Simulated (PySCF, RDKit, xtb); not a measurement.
**Which structure has the formula [ZnInSiH4]+?**

Given the formula [ZnInSiH4]+ (charge +1) and nothing else, which arrangement of the atoms is the most stable in the gas at 400 K, and what are its properties?

The funnel: GFN2-xTB relaxations, single points with a density functional, relaxations at PBE0-D3(BJ)/def2-SVP, harmonic vibrations (at GFN2-xTB), and a last energy at a higher level. All values are calculated.

5 further runs of the same task are left out: 4 for a known fault of the program, 1 set aside as unsound or not needed.

## (1) Candidates

All bonding patterns within simple valence rules are listed by program: one Lewis structure each, at most two rings and one unusual centre or charged pair. O–O, O–halogen and N–halogen bonds and N–N–N chains are not drawn. That gives 9 candidates.

```tsv
label	SMILES	spin
c008	[ZnH][SiH+][InH2]	singlet
c139	[SiH2+][In+][ZnH2-]	singlet
c184	[SiH2+][ZnH-][InH+]	singlet
c430	[SiH3][Zn][InH+]	singlet
c498	[SiH3][In+][ZnH]	singlet
c543	[ZnH][SiH2][InH+]	singlet
c865	[ZnH2-][SiH+][InH+]	singlet
c868	[SiH2+][Zn][InH2]	singlet
c979	[SiH2+][InH][ZnH]	singlet
```

Candidates are built by distance geometry, with a force field where one applies, in up to four conformers (letters a to d). 16 starts with atoms placed at random are added, to find patterns that the rules miss.

## (2) Search with GFN2-xTB

All 28 starts are relaxed the same way. One of them, c139a (enumerated, embedded by distance geometry), in full:

start.xyz reads:

```xyz
7
c139a
In     0.639646    -0.881834     1.340909
Si    -1.159918    -2.732745     1.783737
Zn     2.067259     0.563726    -0.547213
H     -1.694847    -2.656189     3.166523
H     -0.799911    -3.936398     1.094619
H      3.622069     0.175232    -0.306742
H      1.293765     0.355078    -1.963960
```

Command:

```sh
xtb start.xyz --gfn 2 --opt --chrg 1
```

Standard output, shortened:

```text
* xtb version 6.7.1
[...]
          :  # basis functions                  28          :
[...]
          :  # electrons                        12          :
[...]
          :  Hamiltonian                  GFN2-xTB          :
[...]
          :  net charge                          1          :
          :  unpaired electrons                  0          :
[...]
   *** convergence criteria satisfied after 23 iterations ***
[...]
   *** GEOMETRY OPTIMIZATION CONVERGED AFTER 31 ITERATIONS ***
[...]
   *** convergence criteria satisfied after 3 iterations ***
[...]
         ::                     SUMMARY                     ::
         :::::::::::::::::::::::::::::::::::::::::::::::::::::
         :: total energy              -5.148439144850 Eh    ::
         :: gradient norm              0.000706649604 Eh/a0 ::
         :: HOMO-LUMO gap              2.404032738633 eV    ::
         ::.................................................::
         :: SCC energy                -5.169937285236 Eh    ::
         :: -> isotropic ES            0.120277855911 Eh    ::
         :: -> anisotropic ES         -0.008478135021 Eh    ::
         :: -> anisotropic XC         -0.008161162385 Eh    ::
         :: -> dispersion             -0.003677020529 Eh    ::
         :: repulsion energy           0.021498140386 Eh    ::
         :: add. restraining           0.000000000000 Eh    ::
         :: total charge               1.000000000000 e     ::
         :::::::::::::::::::::::::::::::::::::::::::::::::::::
[...]
         6        2.0000           -0.5197957             -14.1444 (HOMO)
         7                         -0.4314491             -11.7403 (LUMO)
[...]
          | TOTAL ENERGY               -5.148439144850 Eh   |
          | GRADIENT NORM               0.000706649604 Eh/α |
          | HOMO-LUMO GAP               2.404032738633 eV   |
           -------------------------------------------------
[...]
```

## (3) What the search left

28 of the 28 relaxations converged; the search merged 7 into others by its test of bonds and energy. 21 distinct structures remain:

```tsv
label	start	SMILES after	spin	energy (kcal/mol)	note
c156	random	[In].[SiH2][ZnH2] ‡	singlet	0.0	loosely bound
c139a	drawn	[In].[SiH2].[ZnH2] ‡	singlet	4.7	loosely bound
c761	random	[In].[SiH2].[ZnH2] ‡	singlet	5.5	loosely bound
c752	random	[In].[SiH2][ZnH2] ‡	singlet	6.0	fell apart
c797	random	[SiH2][In].[ZnH2] ‡	singlet	6.0	fell apart
c038	random	[H][H].[In].[SiH2][Zn] ‡	singlet	7.6	fell apart
c245	random	[SiH2].[ZnH2][In] ‡	singlet	8.1	loosely bound
c501	random	[H][H].[In].[SiH2][Zn] ‡	singlet	13.9	fell apart
c925	random	[H][H].[In].[SiH2][Zn] ‡	singlet	19.1	fell apart
c498a	drawn	[SiH3][In+][ZnH]	singlet	21.1	
c923	random and drawn	[InH].[SiH3][Zn] ‡	singlet	21.6	loosely bound
c469	random	[H].[H][H].[In].[SiH][Zn] ‡	singlet	28.5	fell apart
c489	random	[H].[H][H].[In].[SiH][Zn] ‡	singlet	29.1	fell apart
c543b	drawn	[ZnH][SiH2][InH+]	singlet	29.5	
c543a	drawn	[ZnH][SiH2][InH+]	singlet	29.5	
c160	random	[H][H].[Zn][SiH][InH] ‡	singlet	39.0	fell apart
c865a	drawn	[SiH][InH].[ZnH2] ‡	singlet	42.1	loosely bound
c204	random	[H][H].[In].[Si][ZnH2] ‡	singlet	42.1	fell apart
c979a	drawn	[SiH2+][InH][ZnH]	singlet	46.3	
c868a	drawn	[SiH2].[Zn][InH2] ‡	singlet	61.1	loosely bound
c008a	drawn	[ZnH][SiH+][InH2]	singlet	64.0
```

‡ marks the bonded skeleton alone, with all bonds drawn single: no Lewis structure was assigned that passes a check against the bond lengths.

## (4) Single points on the low minima

A choice of the minima (the low ones first, few conformers of a pattern, up to a cap) and the lowest that fell apart get a single point at r2SCAN-D4/def2-SVP on the tight-binding geometry, and one at HF/STO-3G for comparison. Some singlets are also tried as triplets at the same geometry (label ending in t). Labels ending in rt stand at geometries of the second relaxation in the next step. The first, c156:

input.xyz reads:

```xyz
7
H4InSiZn
In    -0.179156    -3.398521     2.368789
Si     0.744074     0.909717    -1.402606
Zn     0.325279    -0.949877     0.235028
H      1.938298     1.753795    -1.633936
H      0.661194    -2.476699    -0.098007
H     -0.115727     1.492708    -2.457527
H     -0.286671    -0.719924     1.692509
```

job.py reads:

```python
# H4InSiZn
from pyscf import gto, dft

mol = gto.M(
    atom='input.xyz',
    basis='def2-svp',
    verbose=3,
    max_memory=3720,
    ecp={'In': 'def2-svp'},
    charge=1,
)

mf = dft.RKS(mol, xc='r2scan')
mf = mf.density_fit(auxbasis='def2-universal-jkfit')
mf.max_cycle = 100
mf.disp = 'd4'
mf.conv_tol = 1e-09
mf.grids.level = 3
mf.kernel()
if not mf.converged:
    mf = mf.newton().run(mf.mo_coeff, mf.mo_occ)

energy = mf.e_tot
print('E(%s) = %.9f' % ('R2SCAN', energy))
```

Command:

```sh
OMP_NUM_THREADS=2 python job.py
```

Standard output:

```text
converged SCF energy = -2260.79759803749
E(R2SCAN) = -2260.797598037
```

It took 27 s on 2 threads of Arm Neoverse V1, shared host; peak memory 0.45 GiB.

Relative energies in kcal/mol, each column from its lowest structure that stays in one piece:

```tsv
label	SMILES	spin	GFN2-xTB	HF/STO-3G	r2SCAN-D4/def2-SVP
c498a	[SiH3][In+][ZnH]	singlet	21.1	0.0	0.0
c923	[InH].[SiH3][Zn] ‡	singlet	21.6	16.4	6.8
c543a	[ZnH][SiH2][InH+]	singlet	29.5	51.7	19.0
c543b	[ZnH][SiH2][InH+]	singlet	29.5	52.1	19.2
c156	[In].[SiH2][ZnH2] ‡	singlet	0.0	150.0	23.8
c761	[In].[SiH2].[ZnH2] ‡	singlet	5.5	37.8	34.0
c752	[In].[SiH2][ZnH2] ‡	singlet	6.0	157.7	34.9
c245	[SiH2].[ZnH2][In] ‡	singlet	8.1	54.9	39.0
c139a	[In].[SiH2].[ZnH2] ‡	singlet	4.7	70.3	46.3
c498at	[SiH3][In+][ZnH]	triplet	–	–	56.5
c430art	[SiH3][Zn][InH+]	triplet	–	–	57.6
c923t	[InH].[SiH3][Zn] ‡	triplet	–	–	60.5
```

‡ marks the bonded skeleton alone, with all bonds drawn single: no Lewis structure was assigned that passes a check against the bond lengths.

## (5) Starts that the search flagged

The search flagged some starts as rearranged, broken or without a Lewis structure after GFN2-xTB; these are relaxed at r2SCAN-D4/def2-SVP instead (label ending in r). The first, c430ar:

job.py reads:

```python
from pyscf import gto, dft
from pyscf.geomopt.geometric_solver import kernel as optimise

mol = gto.Mole()
mol.atom = [
    ('In', (3.244734, 0.482103, 0.288796)),
    ('Si', (-0.812908, -2.109040, 1.147527)),
    ('Zn', (0.437862, -0.174653, 0.488090)),
    ('H', (-1.668365, -1.776171, 2.313782)),
    ('H', (0.000239, -3.294903, 1.388598)),
    ('H', (-1.701087, -2.293421, -0.069997)),
    ('H', (4.440142, 0.083492, -1.015238)),
]
mol.charge = 1
mol.verbose = 3
mol.basis = 'def2-svp'
mol.spin = 0
mol.ecp = {'In': 'def2-svp'}
mol.max_memory = 3720
mol.build()

mf = dft.RKS(mol)
mf.xc = 'r2scan'
mf = mf.density_fit(auxbasis='def2-universal-jkfit')
mf.conv_tol = 1e-09
mf.max_cycle = 100
mf.grids.level = 3
mf.disp = 'd4'
converged, mol_eq = optimise(mf, maxsteps=120, convergence_set='GAU')
print('converged:', converged)
print(mol_eq.tostring())

mf.reset(mol_eq)
mol = mol_eq
mf.kernel()
if not mf.converged:
    mf = mf.newton().run(mf.mo_coeff, mf.mo_occ)
e_tot = mf.e_tot
print(f'total energy: {e_tot:.8f} hartree')
```

Command:

```sh
OMP_NUM_THREADS=2 python job.py
```

Standard output:

```text
#|     Arguments passed to driver run_optimizer():      |#
convergence_set           GAU
maxiter                   120
----------------------------------------------------------
Custom engine selected.
Bonds will be generated from interatomic distances less than 1.20 times sum of covalent radii
21 internal coordinates being used (instead of 21 Cartesians)
Internal coordinate system (atoms numbered from 1):
Distance 1-3
Distance 1-7
Distance 2-3
Distance 2-4
Distance 2-5
Distance 2-6
Angle 3-1-7
Angle 3-2-4
Angle 3-2-5
Angle 3-2-6
Angle 4-2-5
Angle 4-2-6
Angle 5-2-6
Angle 1-3-2
Dihedral 7-1-3-2
Dihedral 4-2-3-1
Dihedral 5-2-3-1
Dihedral 6-2-3-1
Translation-X 1-7
Translation-Y 1-7
Translation-Z 1-7
Rotation-A 1-7
Rotation-B 1-7
Rotation-C 1-7
> ===== Optimization Info: ====
> Job type: Energy minimization
> Maximum number of optimization cycles: 120
> Initial / maximum trust radius (Angstrom): 0.100 / 0.300
> Convergence Criteria:
> Will converge when all 5 criteria are reached:
>  |Delta-E| < 1.00e-06
>  RMS-Grad  < 3.00e-04
>  Max-Grad  < 4.50e-04
>  RMS-Disp  < 1.20e-03
>  Max-Disp  < 1.80e-03
> === End Optimization Info ===

Geometry optimization cycle 1
Cartesian coordinates (Angstrom)
 Atom        New coordinates             dX        dY        dZ
  In   3.244734   0.482103   0.288796    0.000000  0.000000  0.000000
  Si  -0.812908  -2.109040   1.147527    0.000000  0.000000  0.000000
  Zn   0.437862  -0.174653   0.488090    0.000000  0.000000  0.000000
   H  -1.668365  -1.776171   2.313782    0.000000  0.000000  0.000000
   H   0.000239  -3.294903   1.388598    0.000000  0.000000 -0.000000
   H  -1.701087  -2.293421  -0.069997    0.000000  0.000000  0.000000
   H   4.440142   0.083492  -1.015238    0.000000 -0.000000  0.000000

WARN: Mole.unit (angstrom) is changed to Bohr

converged SCF energy = -2260.81832723568
--------------- DFRKS_Scanner gradients ---------------
         x                y                z
0 In     0.0065535955     0.0047604740     0.0179400097
1 Si     0.0230509849    -0.0089198951     0.0160768811
2 Zn    -0.0133937010     0.0030763952    -0.0114242431
3 H    -0.0011074563    -0.0023234642    -0.0026826834
4 H    -0.0109129384     0.0064132196    -0.0012026702
5 H    -0.0049141506     0.0014448282    -0.0069190689
6 H     0.0007339451    -0.0043020140    -0.0119006754
----------------------------------------------
cycle 1: E = -2260.81832724  dE = -2260.82  norm(grad) = 0.0445699
Step    0 : Gradient = 1.685e-02/2.949e-02 (rms/max) Energy = -2260.8183272357
Hessian Eigenvalues: 2.30000e-02 2.30000e-02 4.44115e-02 ... 1.75778e-01 1.88551e-01 2.50000e-01

Geometry optimization cycle 2
Cartesian coordinates (Angstrom)
 Atom        New coordinates             dX        dY        dZ
  In   3.170631   0.477180   0.167026   -0.074103 -0.004923 -0.121770
  Si  -0.855013  -2.110370   1.124028   -0.042105 -0.001330 -0.023499
  Zn   0.469296  -0.225501   0.482725    0.031434 -0.050848 -0.005365
   H  -1.608875  -1.745581   2.356567    0.059490  0.030590  0.042785
   H   0.029076  -3.292408   1.328500    0.028837  0.002495 -0.060098
   H  -1.784455  -2.303455  -0.025947   -0.083368 -0.010034  0.044050
   H   4.519194   0.106463  -0.883009    0.079052  0.022971  0.132229
converged SCF energy = -2260.8281947309
--------------- DFRKS_Scanner gradients ---------------
         x                y                z
0 In     0.0101044334     0.0035978362     0.0093614435
1 Si     0.0077975201    -0.0035686825     0.0045784435
2 Zn    -0.0105357236     0.0025946912    -0.0086421727
3 H    -0.0012443917    -0.0000603982    -0.0004229504
4 H    -0.0019105200    -0.0017213148     0.0003428547
5 H     0.0001739231     0.0022710025    -0.0008762228
6 H    -0.0044519404    -0.0029324442    -0.0044581099
----------------------------------------------
cycle 2: E = -2260.82819473  dE = -0.0098675  norm(grad) = 0.0235013
Step    1 : Displace = 1.002e-01/1.543e-01 (rms/max) Trust = 1.000e-01 (=) Grad = 8.883e-03/1.424e-02 (rms/max) E (change) = -2260.8281947309 (-9.867e-03) Quality = 1.638
Hessian Eigenvalues: 1.60171e-02 2.30005e-02 3.55136e-02 ... 1.76294e-01 2.16887e-01 2.43418e-01

[... 10 lines left out ...]
converged SCF energy = -2260.83642349089
[... 24 lines left out ...]
converged SCF energy = -2260.84150660184
[... 24 lines left out ...]
converged SCF energy = -2260.8426011253
[... 12 lines left out ...]
Failed inverse iteration - checking coordinate system
[... 27 lines left out ...]
converged SCF energy = -2260.84323867465
[... 24 lines left out ...]
converged SCF energy = -2260.84382397439
[... 24 lines left out ...]
converged SCF energy = -2260.84402911013
[... 24 lines left out ...]
converged SCF energy = -2260.84409448984
[... 24 lines left out ...]
converged SCF energy = -2260.84414311381
[... 24 lines left out ...]
converged SCF energy = -2260.84415245048
[... 24 lines left out ...]
converged SCF energy = -2260.84415517638
[... 24 lines left out ...]
converged SCF energy = -2260.84415634517
[... 24 lines left out ...]
converged SCF energy = -2260.84415674416
[... 24 lines left out ...]
converged SCF energy = -2260.84415657513
[... 24 lines left out ...]
converged SCF energy = -2260.84415684564
[... 14 lines left out ...]
Geometry optimization cycle 17
Cartesian coordinates (Angstrom)
 Atom        New coordinates             dX        dY        dZ
  In   3.244956   0.173747  -0.255268   -0.001669 -0.000622 -0.001680
  Si  -0.992577  -2.219641   1.176656   -0.000973 -0.001386  0.000069
  Zn   0.987457  -1.106341   0.510940   -0.001323 -0.000666 -0.000675
   H  -1.554328  -1.486287   2.346168   -0.000179 -0.000984  0.000177
   H  -0.627240  -3.617607   1.541838   -0.000127 -0.001261 -0.000138
   H  -1.934282  -2.192970   0.021789   -0.001064 -0.001499  0.000194
   H   4.682718   1.000299  -0.748019    0.000535 -0.002956  0.000439
converged SCF energy = -2260.84415752456
--------------- DFRKS_Scanner gradients ---------------
         x                y                z
0 In     0.0000503244    -0.0000383162     0.0000543798
1 Si     0.0000153335     0.0000152976     0.0000415088
2 Zn    -0.0000207967     0.0000504635    -0.0000320644
3 H    -0.0000003845     0.0000128053    -0.0000055852
4 H     0.0000100719    -0.0000079215     0.0000020235
5 H     0.0000366799     0.0000369244    -0.0000193113
6 H    -0.0000281695     0.0000541930    -0.0000183081
----------------------------------------------
cycle 17: E = -2260.84415752  dE = -6.78916e-07  norm(grad) = 0.000143764
Step   16 : Displace = 1.163e-03/1.971e-03 (rms/max) Trust = 1.081e-03 (-) Grad = 5.434e-05/8.341e-05 (rms/max) E (change) = -2260.8441575246 (-6.789e-07) Quality = 0.739
Hessian Eigenvalues: 1.79682e-03 2.30103e-02 3.62417e-02 ... 1.81364e-01 2.15948e-01 2.37048e-01

Geometry optimization cycle 18
Cartesian coordinates (Angstrom)
 Atom        New coordinates             dX        dY        dZ
  In   3.243576   0.173038  -0.256666   -0.001381 -0.000709 -0.001398
  Si  -0.993486  -2.220868   1.176493   -0.000909 -0.001226 -0.000163
  Zn   0.986210  -1.107016   0.510185   -0.001247 -0.000675 -0.000756
   H  -1.554505  -1.487393   2.346281   -0.000176 -0.001106  0.000113
   H  -0.627239  -3.618583   1.541671    0.000001 -0.000975 -0.000167
   H  -1.935874  -2.194771   0.022200   -0.001592 -0.001801  0.000411
   H   4.683234   0.997424  -0.747703    0.000516 -0.002875  0.000317
converged SCF energy = -2260.84415793756
--------------- DFRKS_Scanner gradients ---------------
         x                y                z
0 In     0.0000183400    -0.0000169029     0.0000270287
1 Si    -0.0000259176     0.0000020624     0.0000319530
2 Zn     0.0000100245     0.0000450185    -0.0000077062
3 H     0.0000113415     0.0000206833    -0.0000045583
4 H     0.0000186240    -0.0000023558    -0.0000027922
5 H     0.0000350946     0.0000302231    -0.0000155412
6 H    -0.0000045476     0.0000447991    -0.0000054709
----------------------------------------------
cycle 18: E = -2260.84415794  dE = -4.12997e-07  norm(grad) = 0.000103042
Step   17 : Displace = 1.121e-03/1.848e-03 (rms/max) Trust = 1.081e-03 (=) Grad = 3.895e-05/4.885e-05 (rms/max) E (change) = -2260.8441579376 (-4.130e-07) Quality = 0.573
Hessian Eigenvalues: 1.56420e-03 2.26900e-02 3.52655e-02 ... 1.77243e-01 2.08346e-01 2.38578e-01

Geometry optimization cycle 19
Cartesian coordinates (Angstrom)
 Atom        New coordinates             dX        dY        dZ
  In   3.241902   0.171083  -0.258285   -0.001673 -0.001955 -0.001619
  Si  -0.994827  -2.222838   1.176301   -0.001341 -0.001970 -0.000192
  Zn   0.984441  -1.108415   0.509456   -0.001768 -0.001399 -0.000729
   H  -1.555425  -1.489475   2.346362   -0.000921 -0.002082  0.000081
   H  -0.627716  -3.620295   1.541516   -0.000478 -0.001712 -0.000155
   H  -1.937933  -2.197420   0.022594   -0.002058 -0.002649  0.000394
   H   4.683291   0.993168  -0.748175    0.000057 -0.004256 -0.000473
converged SCF energy = -2260.84415820356
--------------- DFRKS_Scanner gradients ---------------
         x                y                z
0 In     0.0000004455     0.0000054276     0.0000011625
1 Si    -0.0000405911    -0.0000042165     0.0000177855
2 Zn     0.0000273440     0.0000371895     0.0000163755
3 H     0.0000165162     0.0000212844    -0.0000040427
4 H     0.0000201576     0.0000075565    -0.0000052438
5 H     0.0000284379     0.0000227796    -0.0000095716
6 H     0.0000106077     0.0000338785     0.0000066174
----------------------------------------------
cycle 19: E = -2260.8441582  dE = -2.66008e-07  norm(grad) = 9.1477e-05
Step   18 : Displace = 1.079e-03/1.738e-03 (rms/max) Trust = 1.081e-03 (=) Grad = 3.458e-05/4.898e-05 (rms/max) E (change) = -2260.8441582036 (-2.660e-07) Quality = 0.319
Hessian Eigenvalues: 1.56420e-03 2.26900e-02 3.52655e-02 ... 1.77243e-01 2.08346e-01 2.38578e-01
Converged! =D

converged: True
In          3.24190218        0.17108286       -0.25828512
Si         -0.99482739       -2.22283766        1.17630128
Zn          0.98444132       -1.10841488        0.50945559
H          -1.55542541       -1.48947468        2.34636204
H          -0.62771643       -3.62029514        1.54151554
H          -1.93793253       -2.19741970        0.02259430
H           4.68329144        0.99316833       -0.74817549
converged SCF energy = -2260.84415820363
total energy: -2260.84415820 hartree
```

Run time: 3.3 min. Hardware: 2 threads of Arm Neoverse V1, shared host; peak memory 0.9 GiB.

Energies at r2SCAN-D4/def2-SVP after that relaxation, from the lowest structure of the screen (which was not relaxed at this level):

```tsv
label	SMILES	spin	energy (kcal/mol)
c430ar	[SiH3][Zn][InH+]	singlet	-5.4
```

(Continued in part 2 of 3.)
